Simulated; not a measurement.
# Pt2C3: a trial structure relaxed

Where does Pt2C3 go from the start given, corundum type (R-3c, No. 167)?

Computed with an electronic-structure code (DFT PBE, scalar-relativistic, plane waves, PAW, unless a step's input says otherwise).

## Step 1: The starting structure

The structure is trigonal, space group R-3c (No. 167). Conventional cell: a = 5.158 Å, b = 5.158 Å, c = 14.083 Å, α = 90.00°, β = 90.00°, γ = 120.00°. Around Pt (site symmetry 3) lie 6 C at 2.01 to 2.14 Å. C (site symmetry 2) is surrounded by 4 Pt at 2.01 to 2.14 Å.

Structure file:

```
Pt C
1.0
     2.57915    1.48908    4.69445
    -2.57915    1.48908    4.69445
     0.00000   -2.97815    4.69445
Pt C
4 6
Direct
  0.85218 0.85218 0.85218
  0.64782 0.64782 0.64782
  0.14782 0.14782 0.14782
  0.35218 0.35218 0.35218
  0.05625 0.44375 0.75000
  0.75000 0.05625 0.44375
  0.44375 0.75000 0.05625
  0.94375 0.55625 0.25000
  0.25000 0.94375 0.55625
  0.55625 0.25000 0.94375
```

## Step 2: Quick check of gap, pressure and forces

Input file input.yaml:

```yaml
crystal:
  lattice:
    - [2.5791539661, 1.4890752366, 4.6944475314]
    - [-2.5791539661, 1.4890752366, 4.6944475314]
    - [0.0, -2.9781504733, 4.6944475314]
  atoms:
    - { symbol: Pt, position: [0.85218, 0.85218, 0.85218] }
    - { symbol: Pt, position: [0.64782, 0.64782, 0.64782] }
    - { symbol: Pt, position: [0.14782, 0.14782, 0.14782] }
    - { symbol: Pt, position: [0.35218, 0.35218, 0.35218] }
    - { symbol: C, position: [0.05625, 0.44375, 0.75] }
    - { symbol: C, position: [0.75, 0.05625, 0.44375] }
    - { symbol: C, position: [0.44375, 0.75, 0.05625] }
    - { symbol: C, position: [0.94375, 0.55625, 0.25] }
    - { symbol: C, position: [0.25, 0.94375, 0.55625] }
    - { symbol: C, position: [0.55625, 0.25, 0.94375] }
basis:
  ecutwfc: 420
kpoints:
  mp_grid: { grid: [6, 6, 6] }
hamiltonian:
  xc: pbe
scf:
  occupations: { method: gaussian, width: 0.1 }
  lower_state_search: "off"
output:
  forces: true
  stress: true
  eigenvalues: true
```

Launch:

```sh
> dft run input.yaml --threads 1 --pin off --max-ram 2560MiB --backend cpu --events-out ev --progress --plain --runs-dir out
```

The log of the run, cut to the lines that bear on the results:

```text
Warning: RAYON_NUM_THREADS=1 ignored (pool sized by the plan → 1); use --threads N
[...]
Pseudopotentials: kind: paw
Pseudopotential: Pt, paw, valence charge 18, recommended cutoff 420 eV (normal), Pt.paw
Pseudopotential: C, paw, valence charge 4, recommended cutoff 420 eV (normal), C.paw
Functional definition: PBE
[...]
Crystal: 10 atoms, lattice volume = 108.176 Å³
Basis set: ecut = 420 eV, 2139 PW (Γ), exchange–correlation on 80×80×80 points (8 copies of the dense FFT grid, shifted against one another)
Bands: 58, of which v1, the nominal top of the filled ones, is band 48 counted from 1 (47 counted from 0)
Symmetry: 12 space group operations
Space group: R-3c (ITA 167), of the structure as read, at distance tolerance 4.8e-5 Å
k-points: 32 of 216
[...]
SCF iter   1: F=—  HF=-51581.964952 eV  |F-HF|=—  |Δ(HF+E_count)|=         —  Δρ=1.08e-2  dr2=8.23e-2  ethr=1.77e-3  ⟨swp⟩=6.0  Hψ=6618  notcnv=0  defer=12
[...]
SCF iter   6: F=-51581.954438 eV  HF=-51581.954438 eV  |F-HF|=3.74e-8  |Δ(HF+E_count)|=   6.70e-7  Δρ=7.79e-6  dr2=4.38e-8  ethr=1.04e-10  ⟨swp⟩=9.5  Hψ=8038  notcnv=0
[...]
SCF converged after 6 iterations
Free energy (F): -51581.954438 eV
[...]
E sigma→0 (E₀):  -51581.937787 eV
Entropy (-TS):   -0.033301 eV (-3.330 meV/atom)
Fermi energy:    16.857342 eV
[...]
--- Forces (eV/Å), atoms counted from 1 ---
  atom   1  Pt    -0.00000000    -0.00000000     1.26095093
  atom   2  Pt    -0.00000000     0.00000000    -1.26095093
  atom   3  Pt     0.00000000     0.00000000    -1.26095093
  atom   4  Pt     0.00000000    -0.00000000     1.26095093
  atom   5  C      1.57575711     0.00000000     0.00000000
  atom   6  C     -0.78787856     1.36464569     0.00000000
  atom   7  C     -0.78787856    -1.36464569    -0.00000000
  atom   8  C     -1.57575711     0.00000000     0.00000000
[...]
--- Stress (GPa, compression-positive) ---
       19.692226       0.000000       0.000000
        0.000000      19.692226      -0.000000
       -0.000000      -0.000000      22.949892
  P = ⅓ Tr σ = 20.7781 GPa (207.781 kbar)
--- Band table (eV; the first three rows and the last of 32) ---
[...]
```

Run time: 12 s. Hardware: 1 thread of Arm Neoverse V1, shared host; peak memory 0.45 GiB.

The probe gives pressure 20.8 GPa, largest force 1.58 eV/Å, gap on this mesh none (metal). With stress or forces this large, a rough relaxation on a coarse mesh goes ahead of the careful one.

## Step 3: Coarse relaxation

input.yaml, as its differences from that of step 2:

```diff
@@ -29 +29,6 @@
   eigenvalues: true
+relax:
+  adjacent_minimum: "off"
+  f_tol: 0.04
+  max_steps: 70
+  cell: { stress_tol: 0.4 }
```

Launch:

```sh
> dft run input.yaml --threads 1 --pin off --max-ram 2560MiB --backend cpu --events-out ev --progress --plain --runs-dir out
```

The log of the run:

```text
Warning: RAYON_NUM_THREADS=1 ignored (pool sized by the plan → 1); use --threads N
Engine: dft, aarch64-unknown-linux-gnu
[... 4 set-up lines as earlier in the session ...]
  parameter kappa = 0.804
  parameter beta = 0.06672455060314922
  exchange = pbe_x(kappa = kappa, mu = beta*pi^2/3)
  correlation = pbe_c(beta = beta)
Crystal: 10 atoms, lattice volume = 108.176 Å³
Basis set: ecut = 420 eV, 2139 PW (Γ), exchange–correlation on 80×80×80 points (8 copies of the dense FFT grid, shifted against one another)
Bands: 58, of which v1, the nominal top of the filled ones, is band 48 counted from 1 (47 counted from 0)
[... 2 set-up lines as earlier in the session ...]
k-points: 32 of 216
Non-local potential: Pt, projectors of the file, l = 0: 3, l = 1: 2, l = 2: 2, l = 3: 1
Non-local potential: C, projectors of the file, l = 0: 2, l = 1: 2, l = 2: 1
PAW form: soft (Blöchl's): semilocal exchange-correlation on the pseudo side does not see the compensation charge
PAW one-centre angular grid: Pt, 590 points (default); XC on 64 Gauss nodes
PAW one-centre angular grid: C, 110 points (default); XC on 64 Gauss nodes
Initial density: superposition of atomic densities (neutral atoms: chi_scale 0, normalization atom), corrected by the library's trained network
Initial wavefunctions: pseudopotential atomic-orbital guess
Functional: x = pbe(κ = 0.804, μ = 0.2195149727645171), c = pbe(β = 0.06672455060314922)
SCF iter   1: F=—  HF=-51581.964952 eV  |F-HF|=—  |Δ(HF+E_count)|=         —  Δρ=1.08e-2  dr2=8.23e-2  ethr=1.77e-3  ⟨swp⟩=6.0  Hψ=6618  notcnv=0  defer=12
preconditioner: auto → Kerker (q_TF=auto, 2.675 Å⁻¹)  [metal: Δε(μ)=0.030 eV  Ē_g=8.703 eV  σ=0.100 eV  W_gap=0.16  n_scr=32 (ndim 8)  ℏωp=28.6 eV  f_vac=0.001  D(μ)=6.62/eV (n_scr^D=58)]
SCF iter   2: F=—  HF=-51581.958037 eV  |F-HF|=—  |Δ(HF+E_count)|=   6.92e-3  Δρ=5.85e-3  dr2=2.40e-2  ethr=8.58e-5  ⟨swp⟩=1.2  Hψ=2153  notcnv=0  defer=12
SCF iter   3: F=—  HF=-51581.954424 eV  |F-HF|=—  |Δ(HF+E_count)|=   3.61e-3  Δρ=5.71e-4  dr2=2.23e-4  ethr=2.50e-5  ⟨swp⟩=2.0  Hψ=2712  notcnv=0  defer=12
SCF iter   4: F=—  HF=-51581.954438 eV  |F-HF|=—  |Δ(HF+E_count)|=   1.40e-5  Δρ=1.17e-4  dr2=1.57e-5  ethr=2.32e-7  ⟨swp⟩=2.6  Hψ=3142  notcnv=0  defer=12
SCF iter   5: F=—  HF=-51581.954437 eV  |F-HF|=—  |Δ(HF+E_count)|=   1.07e-6  Δρ=3.68e-5  dr2=1.09e-6  ethr=1.63e-8  ⟨swp⟩=2.0  Hψ=2503  notcnv=0  defer=12
SCF iter   6: F=-51581.954438 eV  HF=-51581.954438 eV  |F-HF|=3.75e-8  |Δ(HF+E_count)|=   6.70e-7  Δρ=7.78e-6  dr2=4.37e-8  ethr=1.04e-10  ⟨swp⟩=9.5  Hψ=8040  notcnv=0
SCF 1 converged in 6 iterations: F = -51581.954438 eV  dr2 = 4.37e-8
relax step   1: F+E_penalty+E_count = -51581.95443754 eV  Δ(F+E_penalty+E_count) = +0.000e0 eV  max|allowed force component| = 1.576e0 eV/Å  Δτ_max = 0.0000 Å  P = +20.778 GPa  Ω = 108.176 Å³  (6 SCF iters, dr2 threshold 1.00e-7 eV, accepted)
Crystal: 10 atoms, lattice volume = 116.504 Å³
Basis set: ecut = 420 eV, 2273 PW (Γ), exchange–correlation on 80×80×80 points (8 copies of the dense FFT grid, shifted against one another)
Initial density: handed on by an earlier stage of this run
Initial wavefunctions: those handed on with the density
iter 1 solved again at ethr=1.04e-3 eV; its pass at ethr=3.10e-3 eV (dr2=9.96e-1 eV) is discarded
SCF iter   1: F=—  HF=-51583.051255 eV  |F-HF|=—  |Δ(HF+E_count)|=         —  Δρ=2.68e-2  dr2=1.02e0  ethr=1.04e-3  ⟨swp⟩=1.2  Hψ=8255  notcnv=0
preconditioner: auto → Kerker (q_TF=auto, 2.642 Å⁻¹)  [metal: Δε(μ)=0.024 eV  Ē_g=8.214 eV  σ=0.100 eV  W_gap=0.13  n_scr=34 (ndim 8)  ℏωp=27.5 eV  f_vac=0.005  D(μ)=5.84/eV (n_scr^D=58)]
SCF iter   2: F=—  HF=-51582.898575 eV  |F-HF|=—  |Δ(HF+E_count)|=   1.53e-1  Δρ=1.39e-2  dr2=2.66e-1  ethr=1.04e-3  ⟨swp⟩=2.0  Hψ=2155  notcnv=0
SCF iter   3: F=—  HF=-51582.839342 eV  |F-HF|=—  |Δ(HF+E_count)|=   5.92e-2  Δρ=1.62e-3  dr2=2.04e-3  ethr=2.78e-4  ⟨swp⟩=2.0  Hψ=2997  notcnv=0
SCF iter   4: F=—  HF=-51582.839063 eV  |F-HF|=—  |Δ(HF+E_count)|=   2.80e-4  Δρ=2.83e-4  dr2=6.84e-5  ethr=2.13e-6  ⟨swp⟩=2.2  Hψ=3097  notcnv=0
SCF iter   5: F=—  HF=-51582.839074 eV  |F-HF|=—  |Δ(HF+E_count)|=   1.11e-5  Δρ=6.78e-5  dr2=6.64e-6  ethr=7.13e-8  ⟨swp⟩=2.4  Hψ=3108  notcnv=0
SCF iter   6: F=-51582.839075 eV  HF=-51582.839075 eV  |F-HF|=8.12e-8  |Δ(HF+E_count)|=   6.85e-7  Δρ=1.86e-5  dr2=5.14e-7  ethr=1.04e-9  ⟨swp⟩=5.8  Hψ=7122  notcnv=0
SCF 2 converged in 6 iterations: F = -51582.839075 eV  dr2 = 5.14e-7
relax step   2: F+E_penalty+E_count = -51582.83907463 eV  Δ(F+E_penalty+E_count) = -8.846e-1 eV  max|allowed force component| = 7.165e-1 eV/Å  Δτ_max = 0.0714 Å  P = -0.969 GPa  Ω = 116.504 Å³  energy of the carried Pulay correction = -1.720e-2 eV  (6 SCF iters, dr2 threshold 1.00e-6 eV, accepted)
Crystal: 10 atoms, lattice volume = 116.609 Å³
Basis set: ecut = 420 eV, 2283 PW (Γ), exchange–correlation on 80×80×80 points (8 copies of the dense FFT grid, shifted against one another)
iter 1 solved again at ethr=4.83e-5 eV; its pass at ethr=3.10e-3 eV (dr2=4.63e-2 eV) is discarded
SCF iter   1: F=—  HF=-51582.977768 eV  |F-HF|=—  |Δ(HF+E_count)|=         —  Δρ=8.69e-3  dr2=4.57e-2  ethr=4.83e-5  ⟨swp⟩=1.4  Hψ=9258  notcnv=0
preconditioner: auto → Kerker (q_TF=auto, 2.641 Å⁻¹)  [metal: Δε(μ)=0.033 eV  Ē_g=8.119 eV  σ=0.100 eV  W_gap=0.19  n_scr=32 (ndim 8)  ℏωp=27.5 eV  f_vac=0.001  D(μ)=4.99/eV (n_scr^D=52)]
SCF iter   2: F=—  HF=-51582.971576 eV  |F-HF|=—  |Δ(HF+E_count)|=   6.19e-3  Δρ=4.87e-3  dr2=1.59e-2  ethr=4.76e-5  ⟨swp⟩=1.0  Hψ=1856  notcnv=0
SCF iter   3: F=—  HF=-51582.968211 eV  |F-HF|=—  |Δ(HF+E_count)|=   3.36e-3  Δρ=4.38e-4  dr2=1.32e-4  ethr=1.66e-5  ⟨swp⟩=2.1  Hψ=2706  notcnv=0
SCF iter   4: F=—  HF=-51582.968207 eV  |F-HF|=—  |Δ(HF+E_count)|=   4.80e-6  Δρ=7.56e-5  dr2=8.86e-6  ethr=1.37e-7  ⟨swp⟩=2.1  Hψ=2913  notcnv=0
SCF iter   5: F=—  HF=-51582.968207 eV  |F-HF|=—  |Δ(HF+E_count)|=   2.49e-7  Δρ=2.63e-5  dr2=1.11e-6  ethr=9.23e-9  ⟨swp⟩=2.3  Hψ=2688  notcnv=0
SCF iter   6: F=-51582.968207 eV  HF=-51582.968207 eV  |F-HF|=1.84e-8  |Δ(HF+E_count)|=   1.22e-7  Δρ=7.34e-6  dr2=7.15e-8  ethr=1.04e-9  ⟨swp⟩=5.0  Hψ=6703  notcnv=0
SCF 3 converged in 6 iterations: F = -51582.968207 eV  dr2 = 7.15e-8
relax step   3: F+E_penalty+E_count = -51582.96820700 eV  Δ(F+E_penalty+E_count) = -1.291e-1 eV  max|allowed force component| = 2.951e-1 eV/Å  Δτ_max = 0.0541 Å  P = -1.879 GPa  Ω = 116.609 Å³  energy of the carried Pulay correction = -1.741e-2 eV  (6 SCF iters, dr2 threshold 1.00e-6 eV, accepted)
[... 12 lines left out ...]
relax step   4: F+E_penalty+E_count = -51582.97935219 eV  Δ(F+E_penalty+E_count) = -1.115e-2 eV  max|allowed force component| = 2.803e-2 eV/Å  Δτ_max = 0.0146 Å  P = -0.766 GPa  Ω = 115.887 Å³  energy of the carried Pulay correction = -1.597e-2 eV  (6 SCF iters, dr2 threshold 1.00e-6 eV, accepted)
[... 11 lines left out ...]
relax step   5: F+E_penalty+E_count = -51582.98868608 eV  Δ(F+E_penalty+E_count) = -9.334e-3 eV  max|allowed force component| = 6.729e-2 eV/Å  Δτ_max = 0.0048 Å  P = -0.030 GPa  Ω = 115.701 Å³  energy of the carried Pulay correction = -1.560e-2 eV  (6 SCF iters, dr2 threshold 1.00e-6 eV, accepted)
[... 12 lines left out ...]
relax step   6: F+E_penalty+E_count = -51582.99004163 eV  Δ(F+E_penalty+E_count) = -1.356e-3 eV  max|allowed force component| = 1.110e-2 eV/Å  Δτ_max = 0.0061 Å  P = +0.107 GPa  Ω = 115.761 Å³  energy of the carried Pulay correction = -1.572e-2 eV  (6 SCF iters, dr2 threshold 2.83e-7 eV, accepted)
Initial wavefunctions: pseudopotential atomic-orbital guess (no wavefunctions were taken with the density)
iter 1 solved again at ethr=1.01e-7 eV; its pass at ethr=3.10e-3 eV (dr2=9.68e-5 eV) is discarded
SCF iter   1: F=—  HF=-51583.011425 eV  |F-HF|=—  |Δ(HF+E_count)|=         —  Δρ=3.97e-4  dr2=3.64e-5  ethr=1.01e-7  ⟨swp⟩=3.7  Hψ=11129  notcnv=0
preconditioner: auto → Kerker (q_TF=auto, 2.644 Å⁻¹)  [metal: Δε(μ)=0.039 eV  Ē_g=8.178 eV  σ=0.100 eV  W_gap=0.22  n_scr=32 (ndim 8)  ℏωp=27.6 eV  f_vac=0.000  D(μ)=5.36/eV (n_scr^D=58)]
SCF iter   2: F=—  HF=-51583.011505 eV  |F-HF|=—  |Δ(HF+E_count)|=   7.99e-5  Δρ=2.11e-4  dr2=8.34e-6  ethr=3.79e-8  ⟨swp⟩=2.1  Hψ=2883  notcnv=0
SCF iter   3: F=—  HF=-51583.011537 eV  |F-HF|=—  |Δ(HF+E_count)|=   3.21e-5  Δρ=1.78e-5  dr2=1.08e-7  ethr=8.68e-9  ⟨swp⟩=2.0  Hψ=2882  notcnv=0
iter 4 did not close the SCF: its close was put off for the readings that it lacked (scf_convergence_deferred on its scf_iter line)
SCF iter   4: F=-51583.011537 eV  HF=-51583.011537 eV  |F-HF|=1.96e-10  |Δ(HF+E_count)|=   1.37e-7  Δρ=1.43e-6  dr2=1.28e-9  ethr=1.12e-10  ⟨swp⟩=2.2  Hψ=2937  notcnv=0
iter 5 did not close the SCF: its close was put off for the readings that it lacked (scf_convergence_deferred on its scf_iter line)
SCF iter   5: F=-51583.011537 eV  HF=-51583.011537 eV  |F-HF|=1.46e-11  |Δ(HF+E_count)|=  1.89e-10  Δρ=2.03e-7  dr2=4.51e-11  ethr=1.33e-12  ⟨swp⟩=2.0  Hψ=3200  notcnv=0
SCF iter   6: F=-51583.011537 eV  HF=-51583.011537 eV  |F-HF|=7.28e-12  |Δ(HF+E_count)|=  2.18e-11  Δρ=6.73e-8  dr2=4.96e-12  ethr=1.00e-12  ⟨swp⟩=1.3  Hψ=3890  notcnv=0
SCF 7 converged in 6 iterations: F = -51583.011537 eV  dr2 = 4.96e-12
relax step   7: F+E_penalty+E_count = -51583.01153686 eV  Δ(F+E_penalty+E_count) = -2.150e-2 eV  max|allowed force component| = 1.133e-2 eV/Å  Δτ_max = 0.0000 Å  P = +0.302 GPa  Ω = 115.761 Å³  stress off target by 3.18e-1 GPa  SCF on the basis re-selected at this cell (its energy is not comparable with the rows above)  (6 SCF iters)
basis re-selected at this cell: Δ(F+E_penalty+E_count) = -2.150e-2 eV, ΔP = +0.195 GPa vs the last step (what re-selecting the basis moved, of the pressure what is left beyond the Pulay correction that the steps carried, after the strain that the cell walked since its last selection, with what the two solves' SCF thresholds leave and, on support functions, any second-order correction that the steps lacked; it is no measure of the basis error at this ecutwfc). This SCF's stress stands 3.18e-1 GPa from its target on what of the cell is left free (relax.cell.stress_tol is 4.00e-1 GPa) and its largest allowed force component is 1.13e-2 eV/Å (relax.f_tol is 4.00e-2 eV/Å): within both
SCF converged after 6 iterations
Free energy (F): -51583.011537 eV
Harris-Foulkes:  -51583.011537 eV  (|F-HF|=7.28e-12)
Internal energy: -51582.984742 eV  (E = F + TS)
E sigma→0 (E₀):  -51582.998139 eV
Entropy (-TS):   -0.026795 eV (-2.679 meV/atom)
Fermi energy:    15.610748 eV
--- Per-component energies (eV) ---
  E_band       = -966.981100
  E_kinetic    = 3044.800844
  E_local      = -8600.107514  (includes V_loc(G=0)·N_el)
  E_nonlocal   = 949.633965
  E_hartree    = 3190.466210
  E_xc         = -1328.472415
  E_vxc        = -1559.582901  (∫ρ·V_xc dr)
  E_paw        = -38401.522253  (= ΣΔE_a)
  E_vpaw       = -1182.658771  (= ΣTr[D̂ρ^β])
  E_aug_tail   = 0.000849  (compensation charges beyond the density's cutoff)
  E_ewald      = -10437.784428
  E_smearing   = -0.026795  (= −TS)
  E_closure    = 0.000000  (closes the sum)
  Σ components = -51583.011537   (vs F -51583.011537, Δ=0.00e0)
--- Forces (eV/Å), atoms counted from 1 ---
  atom   1  Pt    -0.00000000    -0.00000000     0.01059123
  atom   2  Pt    -0.00000000     0.00000000    -0.01059123
  atom   3  Pt     0.00000000     0.00000000    -0.01059123
  atom   4  Pt     0.00000000    -0.00000000     0.01059123
  atom   5  C      0.01133403    -0.00000000     0.00000000
  atom   6  C     -0.00566701     0.00981556     0.00000000
  atom   7  C     -0.00566701    -0.00981556    -0.00000000
  atom   8  C     -0.01133403     0.00000000    -0.00000000
  atom   9  C      0.00566701    -0.00981556    -0.00000000
  atom  10  C      0.00566701     0.00981556     0.00000000
  max |Σ_I F_I| component: 5.55e-17 eV/Å
--- Stress (GPa, compression-positive) ---
        0.317949       0.000000      -0.000000
        0.000000       0.317949       0.000000
       -0.000000       0.000000       0.271164
  P = ⅓ Tr σ = 0.3024 GPa (3.024 kbar)
--- Band table (eV; the first three rows and the last of 32) ---
  k-point 0: bands = ["-84.3415", "-84.3386", "-84.3373", "-84.3346", "-38.5687", "-38.5687", "-38.5622", "-38.5622", "-38.5603", "-38.5490", "-38.5196", "-38.5196", "-38.5185", "-38.5185", "-38.4568", "-38.4540", "1.2462", "4.0340", "4.0340", "5.0267", "5.0267", "5.5195", "7.4877", "8.4100", "8.4100", "8.4433", "8.4433", "9.0266", "9.4942", "9.4942", "9.8305", "9.8305", "10.1417", "11.2039", "11.5006", "11.5006", "12.1042", "12.1042", "12.2532", "12.3837", "12.3837", "12.4751", "12.9834", "13.4013", "13.4219", "13.4219", "14.5280", "14.5280", "15.9696", "16.9477", "16.9477", "17.6725", "18.0807", "18.0807", "18.6662", "18.6662", "20.3416", "20.3416"]
  k-point 1: bands = ["-84.3413", "-84.3388", "-84.3371", "-84.3348", "-38.5693", "-38.5690", "-38.5634", "-38.5586", "-38.5576", "-38.5495", "-38.5226", "-38.5204", "-38.5188", "-38.5178", "-38.4569", "-38.4543", "1.4489", "4.0152", "4.0787", "4.7444", "4.9138", "5.2856", "7.6448", "8.4999", "8.5143", "8.5620", "8.5837", "8.9117", "9.4232", "9.4783", "9.6631", "10.0571", "10.1414", "11.0145", "11.3653", "11.5101", "11.5267", "11.9104", "12.0814", "12.4993", "12.5005", "12.8181", "12.8800", "13.4454", "13.5430", "14.1644", "14.7256", "14.8586", "15.9001", "16.6100", "16.7680", "17.4414", "18.2141", "18.3276", "18.7315", "18.8898", "20.1489", "20.2361"]
  k-point 2: bands = ["-84.3407", "-84.3393", "-84.3366", "-84.3353", "-38.5693", "-38.5666", "-38.5660", "-38.5538", "-38.5522", "-38.5511", "-38.5304", "-38.5232", "-38.5171", "-38.5164", "-38.4569", "-38.4552", "2.0280", "3.7844", "4.2168", "4.2407", "4.6435", "4.8491", "7.9443", "8.6095", "8.6849", "8.7697", "8.8449", "9.0096", "9.1995", "9.4091", "9.5563", "9.7330", "10.5100", "10.7361", "11.0734", "11.1564", "11.6944", "11.8478", "11.9660", "12.2605", "12.4751", "12.7177", "13.2373", "13.7685", "13.8120", "14.8911", "15.2459", "15.3524", "15.7771", "15.9748", "16.3994", "17.0975", "18.6142", "18.6877", "18.9940", "19.3794", "19.7029", "19.9334"]
  k-point 31: bands = ["-84.3403", "-84.3403", "-84.3357", "-84.3357", "-38.5668", "-38.5668", "-38.5668", "-38.5668", "-38.5507", "-38.5507", "-38.5177", "-38.5177", "-38.5177", "-38.5177", "-38.4594", "-38.4594", "2.7059", "2.7059", "4.4796", "4.4796", "4.4796", "4.4796", "8.7842", "8.7842", "8.9291", "8.9291", "8.9291", "8.9291", "9.1249", "9.1249", "9.1249", "9.1249", "10.5446", "10.5446", "11.9824", "11.9824", "11.9824", "11.9824", "12.4765", "12.4765", "12.4765", "12.4765", "12.8265", "12.8265", "13.8950", "13.8950", "15.8929", "15.8929", "15.9168", "15.9168", "15.9168", "15.9168", "18.9728", "18.9728", "18.9728", "18.9728", "20.2132", "20.2132"]
--- Relaxed structure (6 steps of the walk, 6 accepted, 1 SCFs on fresh bases) ---
  F+E_penalty+E_count = -51583.01153686 eV   max|allowed force component| = 1.133e-2 eV/Å   (the final SCF, on the basis selected at the relaxed cell)
  cell:  # Å, volume = 115.7607 Å³
    - [2.6671625723559704, 1.5398870291055367, 4.6975523831201675]
    - [-2.6671625723559704, 1.5398870291055367, 4.6975523831201675]
    - [-3.823414710056043e-33, -3.079774058261106, 4.697552383103767]
  atoms:
    - { symbol: Pt, position: [0.8509658372146232, 0.8509658372146232, 0.8509658372146234] }
    - { symbol: Pt, position: [0.649034162785377, 0.649034162785377, 0.6490341627853771] }
    - { symbol: Pt, position: [0.14903416278537712, 0.14903416278537712, 0.14903416278537712] }
    - { symbol: Pt, position: [0.3509658372146229, 0.3509658372146229, 0.35096583721462293] }
    - { symbol: C, position: [0.08232354219407417, 0.417676457805926, 0.7500000000000002] }
    - { symbol: C, position: [0.75, 0.08232354219407406, 0.4176764578059259] }
    - { symbol: C, position: [0.417676457805926, 0.75, 0.08232354219407428] }
    - { symbol: C, position: [0.9176764578059259, 0.5823235421940742, 0.2500000000000001] }
    - { symbol: C, position: [0.2499999999999999, 0.9176764578059258, 0.582323542194074] }
    - { symbol: C, position: [0.582323542194074, 0.25000000000000006, 0.917676457805926] }
```

Wall time 100 s (1 thread of Arm Neoverse V1, shared host); peak memory 0.47 GiB.

Step by step:

| step | E - E(step 1) (eV/cell) | largest force component (eV/Å) | pressure (GPa) | volume (Å³) |
| --- | --- | --- | --- | --- |
| 1 | 0.0000 | 1.5758 | 20.78 | 108.18 |
| 2 | -0.8846 | 0.7165 | -0.97 | 116.50 |
| 3 | -1.0138 | 0.2951 | -1.88 | 116.61 |
| 4 | -1.0249 | 0.0280 | -0.77 | 115.89 |
| 5 | -1.0342 | 0.0673 | -0.03 | 115.70 |
| 6 | -1.0356 | 0.0111 | 0.11 | 115.76 |
| 7 | -1.0571 | 0.0113 | 0.30 | 115.76 |

Step 1 is the start. Step 7 repeats the geometry before it on a plane-wave basis chosen anew for that cell, so its energy need not be comparable with the rows above.

Lengths and angles in the start's conventional setting:

|  | before | after | change |
| --- | --- | --- | --- |
| a (Å) | 5.158 | 5.334 | +3.4 % |
| b (Å) | 5.158 | 5.334 | +3.4 % |
| c (Å) | 14.083 | 14.093 | +0.1 % |
| volume (Å³/atom) | 10.82 | 11.58 | +7.0 % |
| shortest distance (Å) | 2.010 | 2.007 | -0.2 % |
| space group (0.01 Å) | R-3c | R-3c | same |

The run keeps the 12 symmetry operations of the start, so it could not have lowered the symmetry.

(Part 1 of 2 ends here.)
